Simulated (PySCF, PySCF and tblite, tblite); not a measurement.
# C5H6O2: conformers and averaged spectra, part 2 of 3

PySCF and tblite. Atoms count from 0.

## 9. Shieldings, conformer 2: WP04/pcSseg-1 in chloroform

Job settings and geometry (Å):

```
{"job": {"xc": "WP04", "basis": "pcSseg-1", "solvent": "chloroform", "kind": "nmr", "pop": false}, "charge": 0, "multiplicity": 1}
O     -1.998026    -0.274035     0.716598
C     -1.481684     0.577597    -0.273680
C     -0.256351    -0.035462    -0.859490
C      0.863598    -0.565769    -0.137098
C      1.749713    -0.990753    -1.078434
O      1.267433    -0.764694    -2.317735
C      0.054160    -0.194244    -2.178494
H     -2.695809     0.198092     1.180842
H     -2.212049     0.768609    -1.085139
H     -1.216353     1.567159     0.152356
H      0.969622    -0.631389     0.943358
H      2.727578    -1.462283    -1.023392
H     -0.475830     0.045890    -3.097156
```

The program printed:

```text
coarse grid: 11328 points
cycle   1  E = -351.8995529493  dE =  1.201e+00  |g| = 1.085e+00  |ddm| = 3.465e+00
cycle   2  E = -351.6174086822  dE =  2.821e-01  |g| = 1.642e+00  |ddm| = 2.105e+00
cycle   3  E = -352.1003987236  dE = -4.830e-01  |g| = 1.851e-01  |ddm| = 1.455e+00
cycle   4  E = -352.1056192484  dE = -5.221e-03  |g| = 9.620e-02  |ddm| = 1.882e-01
cycle   5  E = -352.1074079882  dE = -1.789e-03  |g| = 3.357e-02  |ddm| = 9.095e-02
cycle   6  E = -352.1076592301  dE = -2.512e-04  |g| = 6.023e-03  |ddm| = 3.021e-02
cycle   7  E = -352.1076667527  dE = -7.523e-06  |g| = 1.761e-03  |ddm| = 5.212e-03
final grid: 110688 points
cycle   8  E = -352.1986889700  dE = -4.943e-05  |g| = 9.805e-03  |ddm| = 3.219e-02
cycle   9  E = -352.1986587243  dE =  3.025e-05  |g| = 1.635e-02  |ddm| = 1.548e-02
cycle  10  E = -352.1987067472  dE = -4.802e-05  |g| = 2.291e-03  |ddm| = 1.006e-02
cycle  11  E = -352.1987078484  dE = -1.101e-06  |g| = 4.146e-04  |ddm| = 1.847e-03
cycle  12  E = -352.1987078769  dE = -2.852e-08  |g| = 2.319e-04  |ddm| = 5.151e-04
cycle  13  E = -352.1987078906  dE = -1.362e-08  |g| = 2.204e-05  |ddm| = 2.071e-04
cycle  14  E = -352.1987078906  dE = -4.627e-11  |g| = 1.666e-05  |ddm| = 2.656e-05
converged SCF energy = -352.1987078906

GIAO shielding tensors (ppm)
atom      isotropic    diamagn.    paramagn.     s11        s22        s33       span
  0 O      296.761     391.619     -94.858    249.919    272.255    368.109    118.190
  1 C      111.234     241.674    -130.440     89.515     94.768    149.419     59.904
  2 C       39.903     258.269    -218.366    -37.310     23.677    133.341    170.652
  3 C       54.030     250.346    -196.316    -35.503     49.969    147.624    183.127
  4 C       24.149     255.701    -231.552    -53.723     31.756     94.414    148.136
  5 O       36.899     398.738    -361.839    -85.992    -43.206    239.895    325.887
  6 C       28.455     252.211    -223.756    -44.798     37.036     93.128    137.926
  7 H       30.265      29.501       0.764     20.986     26.052     43.757     22.771
  8 H       26.945      27.462      -0.517     22.087     27.132     31.616      9.528
  9 H       26.881      29.383      -2.501     23.081     26.623     30.940      7.860
 10 H       24.836      32.631      -7.794     22.597     24.633     27.280      4.683
 11 H       24.245      29.907      -5.662     21.453     25.564     25.718      4.265
 12 H       24.311      30.575      -6.265     21.413     25.109     26.411      4.998
```

Run time: 13 s. Hardware: 1 thread of Arm Neoverse V1, shared host; peak memory 0.87 GiB.

Key values: HOMO -7.76 eV, LUMO -1.89 eV; dipole 2.39 D.

## 10. Single-point energy, conformer 2: PBE0/def2-TZVP in chloroform

Changed since step 9:

```diff
@@ -1,2 +1,2 @@
-{"job": {"xc": "WP04", "basis": "pcSseg-1", "solvent": "chloroform", "kind": "nmr", "pop": false}, "charge": 0, "multiplicity": 1}
+{"job": {"xc": "PBE0", "basis": "def2-TZVP", "solvent": "chloroform", "kind": "sp"}, "charge": 0, "multiplicity": 1}
 O     -1.998026    -0.274035     0.716598
```

The program printed:

```text
coarse grid: 11328 points
cycle   1  E = -344.2229487818  dE =  1.292e+00  |g| = 7.032e-01  |ddm| = 2.888e+00
cycle   2  E = -344.1390240346  dE =  8.392e-02  |g| = 9.936e-01  |ddm| = 2.875e+00
cycle   3  E = -344.3137174232  dE = -1.747e-01  |g| = 7.329e-02  |ddm| = 2.176e+00
cycle   4  E = -344.3145441412  dE = -8.267e-04  |g| = 3.370e-02  |ddm| = 8.646e-02
cycle   5  E = -344.3147802571  dE = -2.361e-04  |g| = 1.322e-02  |ddm| = 3.136e-02
cycle   6  E = -344.3148152957  dE = -3.504e-05  |g| = 4.718e-03  |ddm| = 1.227e-02
cycle   7  E = -344.3148199260  dE = -4.630e-06  |g| = 7.046e-04  |ddm| = 3.542e-03
final grid: 110688 points
cycle   8  E = -344.3027046005  dE = -5.682e-05  |g| = 1.076e-02  |ddm| = 6.959e-02
cycle   9  E = -344.3026763265  dE =  2.827e-05  |g| = 1.645e-02  |ddm| = 1.816e-02
cycle  10  E = -344.3027249723  dE = -4.865e-05  |g| = 1.949e-03  |ddm| = 1.192e-02
cycle  11  E = -344.3027257592  dE = -7.868e-07  |g| = 4.003e-04  |ddm| = 1.413e-03
cycle  12  E = -344.3027257842  dE = -2.503e-08  |g| = 1.829e-04  |ddm| = 6.933e-04
cycle  13  E = -344.3027257914  dE = -7.179e-09  |g| = 1.724e-05  |ddm| = 2.635e-04
cycle  14  E = -344.3027257914  dE = -5.423e-11  |g| = 4.454e-06  |ddm| = 2.195e-05
converged SCF energy = -344.3027257914
```

It took 15 s on 1 thread of Arm Neoverse V1, shared host; peak memory 0.95 GiB.

This run: HOMO -6.57 eV, LUMO 0.29 eV; dipole 2.22 D.

## 11. Shieldings, conformer 3: WP04/pcSseg-1 in chloroform

Job settings and geometry (Å):

```
{"job": {"xc": "WP04", "basis": "pcSseg-1", "solvent": "chloroform", "kind": "nmr", "pop": false}, "charge": 0, "multiplicity": 1}
O     -2.317381     0.798416    -0.126927
C     -1.466794    -0.293456    -0.345512
C     -0.165639    -0.036379     0.334053
C      1.022628    -0.839060     0.302800
C      1.932951    -0.187758     1.080092
O      1.402445     0.942843     1.581489
C      0.132977     1.030651     1.128580
H     -3.180069     0.590031    -0.495968
H     -1.898256    -1.237287     0.048803
H     -1.282171    -0.463926    -1.426807
H      1.177327    -1.775717    -0.229514
H      2.962378    -0.402101     1.355864
H     -0.445795     1.894861     1.438675
```

The program printed:

```text
coarse grid: 11328 points
cycle   1  E = -351.9020258660  dE =  1.203e+00  |g| = 1.079e+00  |ddm| = 3.467e+00
cycle   2  E = -351.6231627165  dE =  2.789e-01  |g| = 1.634e+00  |ddm| = 2.102e+00
cycle   3  E = -352.0977322554  dE = -4.746e-01  |g| = 2.114e-01  |ddm| = 1.457e+00
cycle   4  E = -352.1049614537  dE = -7.229e-03  |g| = 1.038e-01  |ddm| = 2.182e-01
cycle   5  E = -352.1071705345  dE = -2.209e-03  |g| = 3.054e-02  |ddm| = 9.472e-02
cycle   6  E = -352.1073837538  dE = -2.132e-04  |g| = 5.582e-03  |ddm| = 2.759e-02
cycle   7  E = -352.1073898635  dE = -6.110e-06  |g| = 1.841e-03  |ddm| = 4.768e-03
final grid: 110688 points
cycle   8  E = -352.1982114362  dE = -5.380e-05  |g| = 9.485e-03  |ddm| = 4.035e-02
cycle   9  E = -352.1981849165  dE =  2.652e-05  |g| = 1.540e-02  |ddm| = 1.520e-02
cycle  10  E = -352.1982285645  dE = -4.365e-05  |g| = 2.202e-03  |ddm| = 9.715e-03
cycle  11  E = -352.1982295675  dE = -1.003e-06  |g| = 3.902e-04  |ddm| = 1.809e-03
cycle  12  E = -352.1982295907  dE = -2.320e-08  |g| = 2.389e-04  |ddm| = 4.845e-04
cycle  13  E = -352.1982296055  dE = -1.474e-08  |g| = 2.931e-05  |ddm| = 2.159e-04
cycle  14  E = -352.1982296056  dE = -1.108e-10  |g| = 1.895e-05  |ddm| = 3.283e-05
converged SCF energy = -352.1982296056

GIAO shielding tensors (ppm)
atom      isotropic    diamagn.    paramagn.     s11        s22        s33       span
  0 O      304.246     388.831     -84.584    262.475    279.254    371.010    108.535
  1 C      108.675     242.947    -134.272     88.689     91.102    146.234     57.544
  2 C       39.944     258.991    -219.047    -36.393     27.276    128.949    165.342
  3 C       57.825     250.994    -193.168    -27.972     55.247    146.201    174.173
  4 C       24.374     254.250    -229.876    -53.477     31.766     94.832    148.309
  5 O       36.062     399.066    -363.004    -92.898    -47.296    248.380    341.278
  6 C       28.129     252.615    -224.487    -46.258     33.928     96.716    142.974
  7 H       30.210      28.337       1.872     20.392     26.499     43.738     23.346
  8 H       26.713      28.279      -1.566     21.844     27.186     31.108      9.265
  9 H       26.728      29.473      -2.745     21.595     27.239     31.350      9.755
 10 H       25.263      32.193      -6.930     23.209     25.673     26.906      3.697
 11 H       24.264      29.375      -5.111     21.502     25.458     25.832      4.330
 12 H       24.219      31.516      -7.297     20.675     24.225     27.757      7.082
```

Run time: 13 s. Hardware: 1 thread of Arm Neoverse V1, shared host; peak memory 0.88 GiB.

This run: HOMO -7.67 eV, LUMO -1.79 eV; dipole 2.99 D.

## 12. Single-point energy, conformer 3: PBE0/def2-TZVP in chloroform

Changed since step 11:

```diff
@@ -1,2 +1,2 @@
-{"job": {"xc": "WP04", "basis": "pcSseg-1", "solvent": "chloroform", "kind": "nmr", "pop": false}, "charge": 0, "multiplicity": 1}
+{"job": {"xc": "PBE0", "basis": "def2-TZVP", "solvent": "chloroform", "kind": "sp"}, "charge": 0, "multiplicity": 1}
 O     -2.317381     0.798416    -0.126927
```

The program printed:

```text
coarse grid: 11328 points
cycle   1  E = -344.2254537095  dE =  1.296e+00  |g| = 6.970e-01  |ddm| = 2.884e+00
cycle   2  E = -344.1483508211  dE =  7.710e-02  |g| = 9.736e-01  |ddm| = 2.165e+00
cycle   3  E = -344.3137774910  dE = -1.654e-01  |g| = 8.346e-02  |ddm| = 1.552e+00
cycle   4  E = -344.3146167542  dE = -8.393e-04  |g| = 5.049e-02  |ddm| = 7.914e-02
cycle   5  E = -344.3151793902  dE = -5.626e-04  |g| = 1.450e-02  |ddm| = 3.766e-02
cycle   6  E = -344.3152214303  dE = -4.204e-05  |g| = 4.097e-03  |ddm| = 1.182e-02
cycle   7  E = -344.3152246853  dE = -3.255e-06  |g| = 8.261e-04  |ddm| = 3.358e-03
final grid: 110688 points
cycle   8  E = -344.3025316244  dE = -5.751e-05  |g| = 1.009e-02  |ddm| = 7.940e-02
cycle   9  E = -344.3025068517  dE =  2.477e-05  |g| = 1.536e-02  |ddm| = 1.498e-02
cycle  10  E = -344.3025496032  dE = -4.275e-05  |g| = 1.917e-03  |ddm| = 9.550e-03
cycle  11  E = -344.3025503722  dE = -7.690e-07  |g| = 3.731e-04  |ddm| = 1.345e-03
cycle  12  E = -344.3025503945  dE = -2.222e-08  |g| = 1.638e-04  |ddm| = 4.601e-04
cycle  13  E = -344.3025504002  dE = -5.756e-09  |g| = 2.030e-05  |ddm| = 1.885e-04
cycle  14  E = -344.3025504003  dE = -7.174e-11  |g| = 6.498e-06  |ddm| = 2.690e-05
converged SCF energy = -344.3025504003
```

It took 15 s on 1 thread of Arm Neoverse V1, shared host; peak memory 0.95 GiB.

Key values: HOMO -6.48 eV, LUMO 0.40 eV; dipole 2.75 D.

## 13. Couplings, conformer 1: B3LYP/pcJ-1

Job settings and geometry (Å):

```
{"job": {"xc": "B3LYP", "basis": "pcJ-1", "kind": "j"}, "charge": 0, "multiplicity": 1}
O     -2.191585     0.756115    -0.589479
C     -1.561229    -0.403596    -0.111342
C     -0.089502    -0.222596     0.076148
C      0.820320     0.359507    -0.869921
C      2.045804     0.332420    -0.278210
O      1.964630    -0.215227     0.951763
C      0.673762    -0.541539     1.162768
H     -1.953964     1.478719     0.001899
H     -2.010029    -0.770185     0.833510
H     -1.750207    -1.182290    -0.868713
H      0.572620     0.749031    -1.854927
H      3.034338     0.655871    -0.594151
H      0.440652    -0.995741     2.122927
```

The program printed:

```text
coarse grid: 11328 points
cycle   1  E = -344.3804702930  dE =  1.223e+00  |g| = 7.768e-01  |ddm| = 3.259e+00
cycle   2  E = -344.2569199852  dE =  1.236e-01  |g| = 1.153e+00  |ddm| = 1.533e+00
cycle   3  E = -344.4868458007  dE = -2.299e-01  |g| = 1.031e-01  |ddm| = 1.012e+00
cycle   4  E = -344.4883856118  dE = -1.540e-03  |g| = 5.480e-02  |ddm| = 1.157e-01
cycle   5  E = -344.4889810557  dE = -5.954e-04  |g| = 2.298e-02  |ddm| = 5.711e-02
cycle   6  E = -344.4890936168  dE = -1.126e-04  |g| = 6.363e-03  |ddm| = 2.185e-02
cycle   7  E = -344.4891017876  dE = -8.171e-06  |g| = 1.456e-03  |ddm| = 5.358e-03
final grid: 110688 points
cycle   8  E = -344.5645895656  dE = -1.649e-04  |g| = 6.123e-03  |ddm| = 2.293e-02
cycle   9  E = -344.5645838150  dE =  5.751e-06  |g| = 7.675e-03  |ddm| = 9.921e-03
cycle  10  E = -344.5645958690  dE = -1.205e-05  |g| = 1.681e-03  |ddm| = 6.608e-03
cycle  11  E = -344.5645963254  dE = -4.564e-07  |g| = 7.878e-04  |ddm| = 1.720e-03
cycle  12  E = -344.5645964478  dE = -1.224e-07  |g| = 2.503e-04  |ddm| = 6.644e-04
cycle  13  E = -344.5645964609  dE = -1.307e-08  |g| = 2.274e-05  |ddm| = 2.081e-04
cycle  14  E = -344.5645964609  dE = -4.854e-11  |g| = 1.816e-05  |ddm| = 3.064e-05
converged SCF energy = -344.5645964609

Indirect spin-spin couplings (Hz)
  i      j    bonds     total        FC       PSO       DSO        SD
  0 O    1 C    1     20.455    21.421    -0.865    -0.100         -
  0 O    2 C    2     -0.078    -0.532     0.463    -0.009         -
  0 O    3 C    3     -0.267    -0.399     0.141    -0.008         -
  0 O    6 C    3     -0.348    -0.233    -0.146     0.031         -
  0 O    7 H    1    -70.243   -57.855   -12.057    -0.332         -
  0 O    8 H    2     -2.975    -2.494    -0.677     0.196         -
  0 O    9 H    2    -15.596   -14.920    -0.779     0.102         -
  0 O   12 H    4      0.382     0.389    -0.149     0.141         -
  1 C    2 C    1     53.486    54.386    -1.196     0.296         -
  1 C    3 C    2      2.033     2.144    -0.119     0.009         -
  1 C    4 C    3      3.454     3.431     0.095    -0.072         -
  1 C    5 O    3     -0.375    -0.516     0.097     0.043         -
  1 C    6 C    2      9.116     9.208    -0.105     0.013         -
  1 C    7 H    2     -3.386    -3.491     0.611    -0.506         -
  1 C    8 H    1    143.035   141.933     0.110     0.992         -
  1 C    9 H    1    149.848   148.819     0.046     0.982         -
  1 C   10 H    3      1.698     1.726    -0.004    -0.024         -
  1 C   12 H    3      1.116     1.144     0.005    -0.033         -
  2 C    3 C    1     54.924    59.610    -4.981     0.294         -
  2 C    4 C    2      2.521     2.569    -0.075     0.026         -
  2 C    5 O    2      1.623     0.113     1.502     0.008         -
  2 C    6 C    1     75.871    83.634    -8.069     0.306         -
  2 C    7 H    3      1.773     1.680    -0.141     0.235         -
  2 C    8 H    2     -0.260    -0.030    -0.283     0.053         -
  2 C    9 H    2     -5.847    -5.812    -0.097     0.062         -
  2 C   10 H    2      3.797     4.549    -0.510    -0.242         -
  2 C   11 H    3      5.807     6.006     0.351    -0.550         -
  2 C   12 H    2     13.328    14.348    -0.620    -0.400         -
  3 C    4 C    1     75.967    83.757    -8.049     0.259         -
  3 C    5 O    2      1.596     0.092     1.484     0.020         -
  3 C    6 C    2      4.478     4.478    -0.014     0.014         -
  3 C    7 H    4     -0.154    -0.118    -0.142     0.106         -
  3 C    8 H    3      6.382     6.420     0.364    -0.402         -
  3 C    9 H    3      1.849     1.905    -0.036    -0.020         -
  3 C   10 H    1    185.300   184.104     0.258     0.939         -
  3 C   11 H    2     13.774    14.754    -0.467    -0.513         -
  3 C   12 H    3      5.577     5.784     0.390    -0.597         -
  4 C    5 O    1     26.688    19.361     7.456    -0.129         -
  4 C    6 C    2      2.387     2.903    -0.481    -0.034         -
  4 C    8 H    4     -0.207    -0.108     0.254    -0.352         -
  4 C    9 H    4     -0.956    -0.923     0.229    -0.263         -
  4 C   10 H    2     11.888    13.170    -0.908    -0.375         -
  4 C   11 H    1    211.524   210.666    -0.131     0.988         -
  4 C   12 H    3      7.921     8.138     0.492    -0.709         -
  5 O    6 C    1     26.264    19.056     7.341    -0.133         -
  5 O    9 H    4     -0.409    -0.435    -0.147     0.173         -
  5 O   10 H    3     -3.593    -3.860    -0.072     0.339         -
  5 O   11 H    2    -21.248   -22.239     0.827     0.164         -
  5 O   12 H    2    -21.051   -22.005     0.798     0.156         -
  6 C    8 H    3      4.468     4.665    -0.399     0.202         -
  6 C    9 H    3      5.309     5.354     0.171    -0.216         -
  6 C   10 H    3      6.774     6.913     0.426    -0.565         -
  6 C   11 H    3      7.234     7.442     0.500    -0.708         -
  6 C   12 H    1    209.679   208.778    -0.150     1.052         -
  7 H    8 H    3      0.428     0.613     1.070    -1.256         -
  7 H    9 H    3     17.354    17.428     4.454    -4.528         -
  8 H    9 H    2    -14.854   -14.897     1.886    -1.843         -
  8 H   10 H    4     -0.619    -0.526     1.614    -1.707         -
  8 H   11 H    5      0.744     0.853     1.339    -1.448         -
  8 H   12 H    4     -0.354    -0.383    -1.002     1.031         -
  9 H   10 H    4     -0.603    -0.553    -0.092     0.042         -
  9 H   11 H    5      0.242     0.326     1.104    -1.188         -
  9 H   12 H    4     -1.913    -1.836     0.888    -0.964         -
 10 H   11 H    3      2.230     2.451     0.953    -1.174         -
 10 H   12 H    4      0.691     0.860     2.089    -2.257         -
 11 H   12 H    4      1.421     1.572     2.231    -2.383         -
```

Run time: 34 s. Hardware: 1 thread of Arm Neoverse V1, shared host; peak memory 0.99 GiB.

In short: HOMO -6.55 eV, LUMO -0.02 eV; dipole 1.03 D.

[end of part 2 of 3]
